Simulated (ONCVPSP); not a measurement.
# Pseudopotential generation for molybdenum: ONCV, PBEsol

Aim: build the potential from the settings below, then test how well it stands in for the atom: other configurations, scattering, ghost states and the plane-wave cutoff that it needs.

Program: ONCVPSP 4.0.1.1 (patched build). Reference atom: PBEsol, scalar-relativistic, spherical and spin-unpolarised. All values are calculated.

### Step 1. The design

Typed settings, in words:

* element: molybdenum (Mo, Z = 42)
* type: optimised norm-conserving Vanderbilt (ONCV)
* frozen core: [Ar] 3d10
* valence charge: 14
* reference configuration: 4s2 4p6 4d5 5p1
* partial waves: 4s: rc 1.15 bohr, ncon 4, nbas 8, qcut 5.1 1/bohr, 2 projectors, debl 1.3 Ha; 4p+5p: rc 2.30 bohr, ncon 4, nbas 7, qcut 6.7 1/bohr, 2 projectors; 4d: rc 2.15 bohr, ncon 4, nbas 8, qcut 6.2 1/bohr, 2 projectors, debl 1.1 Ha
* local potential: polynomial inside 1.05 bohr (lpopt 5, dvloc0 1 Ha)
* core correction: polynomial model core, fcfact 0.7

The outer shells as boxes (Hund's rule for the drawing; the calculation is spin-unpolarised):

```
[Ar] core
3d [↑↓][↑↓][↑↓][↑↓][↑↓]
4s [↑↓]
4p [↑↓][↑↓][↑↓]
4d [↑ ][↑ ][↑ ][↑ ][↑ ]
5p [↑ ][  ][  ]
```

The nodes and maxima of the atom's own shells, from an earlier all-electron run, set the scale for the radii.

All-electron outer shells of the reference configuration (PBEsol, scalar-relativistic, ld1.x):

```csv
shell,level (eV),outermost node (bohr),outermost maximum (bohr)
3d,-222.31,–,0.32
4s,-65.67,0.51,0.99
4p,-39.84,0.52,1.08
4d,-5.04,0.53,1.38
5s,-5.02,1.34,2.89
5p,-1.75,1.54,3.95
```

### Step 2. Generation

Contents of Mo.dat:

```
# ATOM AND REFERENCE CONFIGURATION
# atsym  z   nc   nv     iexc    psfile
  Mo 42.00    6    4  -116133      upf
#
#   n    l    f
    1    0    2.00
    2    0    2.00
    2    1    6.00
    3    0    2.00
    3    1    6.00
    3    2   10.00
    4    0    2.00
    4    1    6.00
    4    2    5.00
    5    1    1.00
#
# PSEUDOPOTENTIAL AND OPTIMIZATION
# lmax
    2
#
#   l,   rc,      ep,       ncon, nbas, qcut
    0    1.15    0.00    4    8    5.10
    1    2.30    0.00    4    7    6.70
    2    2.15    0.00    4    8    6.20
#
# LOCAL POTENTIAL
# lloc, lpopt,  rc(5),   dvloc0
    4    5    1.05    1.00
#
# VANDERBILT-KLEINMAN-BYLANDER PROJECTORs
# l, nproj, debl
    0    2    1.30
    1    2    0.70
    2    2    1.10
#
# MODEL CORE CHARGE
# icmod, fcfact, rcfact
    1    0.70    0.00
#
# LOG DERIVATIVE ANALYSIS
# epsh1, epsh2, depsh
   -4.00    5.00    0.02
#
# OUTPUT GRID
# rlmax, drl
    6.00    0.01
#
# TEST CONFIGURATIONS
# ncnf
    4
# nvcnf
#   n    l    f
    5
    4    0    2.00
    4    1    6.00
    4    2    5.00
    5    1    0.00
    5    0    1.00
#
    4
    4    0    2.00
    4    1    6.00
    4    2    5.00
    5    1    0.00
#
    4
    4    0    2.00
    4    1    6.00
    4    2    4.00
    5    1    0.00
#
    4
    4    0    2.00
    4    1    6.00
    4    2    2.00
    5    1    0.00
#
```

Launch:

```bash
$ oncvpsp.x < Mo.dat > Mo.out
```

What the program wrote to Mo.out (without the consistency checks and plot data):

```text
ONCVPSP  (Optimized Norm-Conservinng Vanderbilt PSeudopotential)
scalar-relativistic version 4.0.1.1, modified

#   n    l    f        energy (Ha)
    1    0    2.00    -7.2806384E+02
    2    0    2.00    -1.0287487E+02
    2    1    6.00    -9.1992086E+01
    3    0    2.00    -1.7541156E+01
    3    1    6.00    -1.3975550E+01
    3    2   10.00    -8.1695861E+00
    4    0    2.00    -2.4133411E+00
    4    1    6.00    -1.4639922E+00
    4    2    5.00    -1.8542296E-01
    5    1    1.00    -6.4261394E-02

Reference configufation results
  iterations    30
  all-electron total energy (Ha)   -4.04632022D+03

Begin loop to  construct optimized pseudo wave functions
and semi-local pseudopoentials for all angular momenta

WARNING wellstate: negative energy specified for n= 5 l=  0
WARNING scattering state with energy  0.25000000
WARNING will be used for the first projector

   Wellstate for l =  0  n =  5
     eigenvalue =   0.2500
     asymptotic potential =   0.7500
     half-point radius =  2.4855

Calculating optimized projector #   1

 for l=   0

    Fraction of norm inside rc  0.582786
    Optimizing pswf for qcut=   5.09 a_B^-1,  ecut=  12.97 Ha
    Residual kinetic energy error=  5.62D-02 Ha

    Energy error per electron        Cutoff
         Ha          eV             Ha
         0.01000     0.27211       56.05
         0.00100     0.02721      123.80
         0.00010     0.00272      143.15
         0.00001     0.00027      199.59

Calculating optimized projector #   2

 for l=   0

    Fraction of norm inside rc  0.082392
    Optimizing pswf for qcut=   5.09 a_B^-1,  ecut=  12.97 Ha
    Residual kinetic energy error=  2.34D-02 Ha

    Energy error per electron        Cutoff
         Ha          eV             Ha
         0.01000     0.27211       16.04
         0.00100     0.02721       61.53
         0.00010     0.00272      161.92
         0.00001     0.00027      192.59

Calculating optimized projector #   1

 for l=   1

    Fraction of norm inside rc  0.974407
    Optimizing pswf for qcut=   6.71 a_B^-1,  ecut=  22.49 Ha
    Residual kinetic energy error=  1.80D-08 Ha

    Energy error per electron        Cutoff
         Ha          eV             Ha
         0.01000     0.27211        9.93
         0.00100     0.02721       13.00
         0.00010     0.00272       15.56
         0.00001     0.00027       17.90

Calculating optimized projector #   2

 for l=   1

    Fraction of norm inside rc  0.043805
    Optimizing pswf for qcut=   6.71 a_B^-1,  ecut=  22.49 Ha
    Residual kinetic energy error=  2.73D-09 Ha

    Energy error per electron        Cutoff
         Ha          eV             Ha
         0.01000     0.27211        6.09
         0.00100     0.02721        9.47
         0.00010     0.00272       12.48
         0.00001     0.00027       15.02

   Wellstate for l =  2  n =  5
     eigenvalue =   0.9146
     asymptotic potential =   1.4146
     half-point radius =  3.4096

Calculating optimized projector #   1

 for l=   2

    Fraction of norm inside rc  0.672039
    Optimizing pswf for qcut=   6.19 a_B^-1,  ecut=  19.17 Ha
    Residual kinetic energy error=  1.90D-05 Ha

    Energy error per electron        Cutoff
         Ha          eV             Ha
         0.01000     0.27211       11.81
         0.00100     0.02721       15.02
         0.00010     0.00272       17.37
         0.00001     0.00027       24.03

Calculating optimized projector #   2

 for l=   2

    Fraction of norm inside rc  0.222480
    Optimizing pswf for qcut=   6.19 a_B^-1,  ecut=  19.17 Ha
    Residual kinetic energy error=  6.03D-05 Ha

    Energy error per electron        Cutoff
         Ha          eV             Ha
         0.01000     0.27211       12.85
         0.00100     0.02721       16.04
         0.00010     0.00272       18.95
         0.00001     0.00027       28.71

Construct Vanderbilt / Kleinmman-Bylander projectors

B matrix Hermiticity error, ll=   0
   1   2    4.0180E-04

  Orthonormal projector coefficients  2.0641E+01  7.4828E+00

B matrix Hermiticity error, ll=   1
   1   2    6.9406E-05

  Orthonormal projector coefficients  6.4359E+00  6.7653E-01

B matrix Hermiticity error, ll=   2
   1   2    1.0470E-04

  Orthonormal projector coefficients  4.0068E+00 -1.3572E+00

Model core correction analysis
  based on d2Exc/dn_idn_j

d2excae - all-electron derivatives

   -3.319408D-02   -2.939566D-02   -1.502874D-02   -7.831507D-04
   -2.940804D-02   -2.757671D-02   -1.623533D-02   -6.520316D-04
   -1.517761D-02   -1.649851D-02   -1.426341D-02   -4.019733D-04
   -8.637043D-04   -8.286235D-04   -8.191241D-04   -6.411688D-05

d2excps - pseudofunction derivatives with no core correction

   -3.904162D-02   -3.398310D-02   -1.626213D-02   -9.788363D-04
   -3.399593D-02   -3.114351D-02   -1.702880D-02   -8.368551D-04
   -1.641110D-02   -1.729196D-02   -1.504215D-02   -4.229683D-04
   -1.059413D-03   -1.013453D-03   -8.401492D-04   -7.249643D-05

rms 2nd derivative error    2.424657E-03

Polynomial model core charge

d2excps - pseudofunction derivatives with core correction

   -3.266271D-02   -2.883948D-02   -1.544948D-02   -7.329493D-04
   -2.885198D-02   -2.668084D-02   -1.627405D-02   -6.259820D-04
   -1.559834D-02   -1.653712D-02   -1.495768D-02   -3.841965D-04
   -8.134838D-04   -8.025528D-04   -8.013566D-04   -6.274857D-05

rms 2nd derivative error    3.991832E-04

Pseudoatom total energy  -68.168346

Diagnostic tests using Vanderbilt-Kleinman-Bylander pseudopotentials
  1 or more projectors used as specified by nproj input data

   l    rcore       rmatch      e in        delta e   norm test  slope test

   0   1.1514517   1.1864122  -2.4133411  -0.0000385   1.0001480   1.0001891
   0   1.1514517   1.1864122   0.2500000  -0.0000058   1.0004502   1.0004502

   1   2.3046845   2.3746597  -1.4639922   0.0000008   1.0001158   1.0001104
   1   2.3046845   2.3746597  -0.0642614   0.0000009   1.0000190   1.0000149

   2   2.1579118   2.2234307  -0.1854230  -0.0000012   1.0000546   1.0000572
   2   2.1579118   2.2234307   0.9145770   0.0000034   1.0001664   1.0001664

 Testing for bound ghosts
   n   l    E NL Schr. Eq   E Basis Diag.   E Cutoff

   1   0       -2.413380       -2.412738    197.35

   2   1       -1.463991       -1.463989     42.36
   3   1       -0.064261       -0.021148     42.36

   3   2       -0.185424       -0.183779     73.98

 Testing for highly-localized positive-energy ghosts
       l    <radius>/rc     E Basis Diag.   E Cutoff

       0        0.509593        7.981224    197.35  WARNING - GHOST(+)

Test configuration 0

   n   l     f        eae           eps        diff
   1   0  2.0000 -728.06384277
   2   0  2.0000 -102.87486536
   2   1  6.0000  -91.99208639
   3   0  2.0000  -17.54115570
   3   1  6.0000  -13.97555038
   3   2 10.0000   -8.16958611
   4   0  2.0000   -2.41334109   -2.41337959   -3.85D-05
   4   1  6.0000   -1.46399217   -1.46399133    8.47D-07
   4   2  5.0000   -0.18542296   -0.18542412   -1.16D-06
   5   1  1.0000   -0.06426139   -0.06426050    8.91D-07

    Total energies and differences
      AE_ref= -4.04632022D+03  AE_tst= -4.04632022D+03  dif=  0.00D+00
      PS_ref= -6.81683459D+01  PS_tst= -6.81683459D+01  dif=  2.84D-13
      PSP excitation error= -2.84D-13

Test configuration 1

   n   l     f        eae           eps        diff
   1   0  2.0000 -728.01409776
   2   0  2.0000 -102.82691458
   2   1  6.0000  -91.94407071
   3   0  2.0000  -17.49243758
   3   1  6.0000  -13.92685075
   3   2 10.0000   -8.12104653
   4   0  2.0000   -2.36306370   -2.36285530    2.08D-04
   4   1  6.0000   -1.41323439   -1.41313688    9.75D-05
   4   2  5.0000   -0.13851641   -0.13850007    1.63D-05
   5   0  1.0000   -0.15137819   -0.15139199   -1.38D-05

    Total energies and differences
      AE_ref= -4.04632022D+03  AE_tst= -4.04643743D+03  dif= -1.17D-01
      PS_ref= -6.81683459D+01  PS_tst= -6.82855717D+01  dif= -1.17D-01
      PSP excitation error=  2.22D-05

Test configuration 2

   n   l     f        eae           eps        diff
   1   0  2.0000 -728.26218651
   2   0  2.0000 -103.07097337
   2   1  6.0000  -92.18839554
   3   0  2.0000  -17.73761717
   3   1  6.0000  -14.17201269
   3   2 10.0000   -8.36588715
   4   0  2.0000   -2.61121366   -2.61167504   -4.61D-04
   4   1  6.0000   -1.66278822   -1.66305972   -2.72D-04
   4   2  5.0000   -0.38273198   -0.38275661   -2.46D-05

    Total energies and differences
      AE_ref= -4.04632022D+03  AE_tst= -4.04618367D+03  dif=  1.37D-01
      PS_ref= -6.81683459D+01  PS_tst= -6.80317686D+01  dif=  1.37D-01
      PSP excitation error= -2.85D-05

Test configuration 3

   n   l     f        eae           eps        diff
   1   0  2.0000 -728.69763070
   2   0  2.0000 -103.51078063
   2   1  6.0000  -92.62786221
   3   0  2.0000  -18.17523779
   3   1  6.0000  -14.60962477
   3   2 10.0000   -8.80393089
   4   0  2.0000   -3.03861187   -3.03797796    6.34D-04
   4   1  6.0000   -2.08379263   -2.08345323    3.39D-04
   4   2  4.0000   -0.76489285   -0.76462570    2.67D-04

    Total energies and differences
      AE_ref= -4.04632022D+03  AE_tst= -4.04561569D+03  dif=  7.05D-01
      PS_ref= -6.81683459D+01  PS_tst= -6.74638578D+01  dif=  7.04D-01
      PSP excitation error=  3.96D-05

Test configuration 4

psatom: WARNING lschvkbb convergence error n,l,iter=   3   1   3
ea(ii),et,emin,emax -6.426050E-02 -7.068655E-02 -7.068655E-02 -7.068655E-02
run_config: WARNING for fully non-local PS atom, stg. 1
 WARNING no output for configuration 5
```

Wall time 4.5 s (1 thread of Neoverse-V2, shared host).

The projector energies used in the s channel were -2.413, 0.250 Ha; the program set a typed value aside.

Partial waves on a coarse radial grid (AE all-electron, PS pseudo):

| r (bohr) | 4d AE | 4d PS |
| --- | --- | --- |
| 0.115 | -0.1600 | 0.0024 |
| 0.230 | -0.3377 | 0.0188 |
| 0.345 | -0.2979 | 0.0596 |
| 0.460 | -0.1239 | 0.1293 |
| 0.575 | 0.0887 | 0.2255 |
| 0.690 | 0.2875 | 0.3393 |
| 0.805 | 0.4510 | 0.4579 |
| 0.920 | 0.5743 | 0.5682 |
| 1.035 | 0.6595 | 0.6591 |
| 1.150 | 0.7125 | 0.7240 |
| 1.265 | 0.7401 | 0.7609 |
| 1.380 | 0.7484 | 0.7722 |
| 1.495 | 0.7426 | 0.7632 |
| 1.610 | 0.7268 | 0.7408 |
| 1.725 | 0.7042 | 0.7114 |
| 1.840 | 0.6771 | 0.6797 |
| 1.955 | 0.6474 | 0.6479 |
| 2.070 | 0.6163 | 0.6162 |
| 2.185 | 0.5846 | 0.5846 |
| 2.300 | 0.5531 | 0.5531 |
| 2.415 | 0.5222 | 0.5222 |
| 2.530 | 0.4922 | 0.4922 |
| 2.645 | 0.4634 | 0.4634 |
| 2.760 | 0.4358 | 0.4357 |
| 2.875 | 0.4094 | 0.4094 |
| 2.990 | 0.3845 | 0.3844 |

Densities times 4π (e/bohr³); a dash where the program caps the true core:

| r (bohr) | pseudo valence | true core | model core |
| --- | --- | --- | --- |
| 0.115 | 1.837 | – | 210.7 |
| 0.345 | 5.072 | – | 159.5 |
| 0.575 | 9.258 | 65.06 | 55 |
| 0.805 | 11.1 | 7.016 | 7.016 |
| 1.035 | 9.56 | 0.7161 | 0.7161 |
| 1.265 | 6.123 | 0.07561 | 0.07561 |
| 1.495 | 3.389 | 0.008393 | 0.008393 |
| 1.725 | 1.77 | 0.0009752 | 0.0009752 |
| 1.955 | 0.9409 | 0.000118 | 0.000118 |
| 2.185 | 0.5287 | 1.466e-05 | 1.466e-05 |
| 2.415 | 0.3151 | 1.855e-06 | 1.855e-06 |
| 2.645 | 0.1988 | 2e-07 | 2e-07 |
| 2.875 | 0.132 | 0 | 0 |

### Step 3. Transferability, from the output's test configurations

1 test gave no usable energy difference (4s2 4p6 4d2 5p0).

The tests as a table, with energies relative to 4s2 4p6 4d5 5p1.

| valence configuration | charge | ΔE all-electron (eV) | error AE − PS (meV) |
| --- | --- | --- | --- |
| 4s2 4p6 4d5 5s1 5p0 | 0 | -3.189 | +0.6 |
| 4s2 4p6 4d5 5p0 | +1 | 3.716 | -0.8 |
| 4s2 4p6 4d4 5p0 | +2 | 19.171 | +1.1 |

### Step 4. Does it scatter like the atom?

Taken from the files of the generation run. The phase is arctan(r·R′/R) of the radial function R, unwrapped, with energies in Ha. A pole is an energy at which the radial function vanishes at the test radius. The pseudo phase is shifted by a multiple of π to meet the all-electron one at the reference energy. Levels narrower than the energy grid can be missing from the poles. The last column is the largest difference on the grid between −0.5 and +0.5 Ha.

```tsv
channel	radius (bohr)	reference (Ha)	poles AE	poles PS	window around the reference with phases within 0.05 rad (Ha)	largest difference near zero (rad)
s	1.17	-2.41	2.08	2.07	the whole range	0.000
p	2.33	-0.06	-1.35, 2.85	-1.35, 2.81	below 4.3	0.000
d	2.18	-0.19	0.37, 4.91	0.37	the whole range	0.000
```

Phases (rad) along the scan:

| E (Ha) | p AE | p PS | s AE | s PS |
| --- | --- | --- | --- | --- |
| -3.98 | 1.373 | 1.373 | -0.245 | -0.245 |
| -3.50 | 1.352 | 1.352 | -0.594 | -0.594 |
| -3.02 | 1.323 | 1.323 | -0.860 | -0.860 |
| -2.54 | 1.275 | 1.275 | -1.045 | -1.045 |
| -2.06 | 1.160 | 1.160 | -1.174 | -1.174 |
| -1.58 | -0.598 | -0.598 | -1.268 | -1.268 |
| -1.10 | -1.748 | -1.748 | -1.338 | -1.338 |
| -0.62 | -1.930 | -1.930 | -1.392 | -1.392 |
| -0.14 | -2.205 | -2.205 | -1.436 | -1.436 |
| 0.34 | -3.022 | -3.023 | -1.473 | -1.473 |
| 0.82 | -4.076 | -4.077 | -1.504 | -1.504 |
| 1.30 | -4.425 | -4.426 | -1.532 | -1.532 |
| 1.78 | -4.566 | -4.567 | -1.556 | -1.557 |
| 2.26 | -4.645 | -4.647 | -1.579 | -1.579 |
| 2.74 | -4.701 | -4.704 | -1.601 | -1.601 |
| 3.22 | -4.749 | -4.756 | -1.621 | -1.622 |
| 3.70 | -4.800 | -4.814 | -1.642 | -1.643 |
| 4.18 | -4.867 | -4.902 | -1.662 | -1.665 |
| 4.66 | -4.985 | -5.123 | -1.683 | -1.688 |

### Step 5. Plane-wave cutoff and ghosts

From the same output: the cutoffs (Ha) at which the residual kinetic energy of the hardest occupied pseudo-wave falls to 1 and 0.1 mHa per electron are 124 Ha and 143 Ha.

The program's own ghost test: no bound ghost flagged; GHOST(+) flagged for s at 217.2 eV.

Cutoff (Ha) at which the first wave of each channel reaches a given error (Ha per electron):

| error | s | p | d |
| --- | --- | --- | --- |
| 1.0e-02 | 56.0 | 9.9 | 11.8 |
| 3.2e-03 | 108.3 | 11.5 | 13.4 |
| 1.0e-03 | 123.8 | 13.0 | 15.0 |
| 3.2e-04 | 134.0 | 14.3 | 16.2 |
| 1.0e-04 | 143.2 | 15.6 | 17.4 |
| 3.2e-05 | 177.6 | 16.7 | 19.2 |
| 1.0e-05 | 199.6 | 17.9 | 24.0 |

### Step 6. Results

| quantity | value |
| --- | --- |
| cutoffs for 1 and 0.1 mHa per electron, occupied waves | 124 Ha and 143 Ha |
| bound ghosts | none found |
| GHOST(+) flags | s at 217 eV |
| largest test error (AE − PS) | +1.1 meV, for 4s2 4p6 4d4 5p0 (1 test unsolved) |
| largest phase difference near zero energy, channels read | 0.000 rad |
| rms error of d²Exc/dn², without and with the model core | 2.42 and 0.40 mHa |
| projector energies reset by the program | s: -2.413, 0.250 Ha |

What this shows: By total energies transferability is very good where solved: the largest error is 1.1 meV on 19.2 eV, for 4s2 4p6 4d4 5p0. Of the tests 1 gave no usable energy difference, which is a warning in itself. The potential is very hard: the looser tolerance needs 124 Ha. At the looser tolerance the 4s wave is the slowest; 4d needs 15 Ha. No bound ghost shows below the valence levels. Near zero energy the phases of the channels with partial waves agree within 0.001 rad. The program also flags highly localised states, GHOST(+) (s). All of this concerns the isolated atom, not yet a solid.
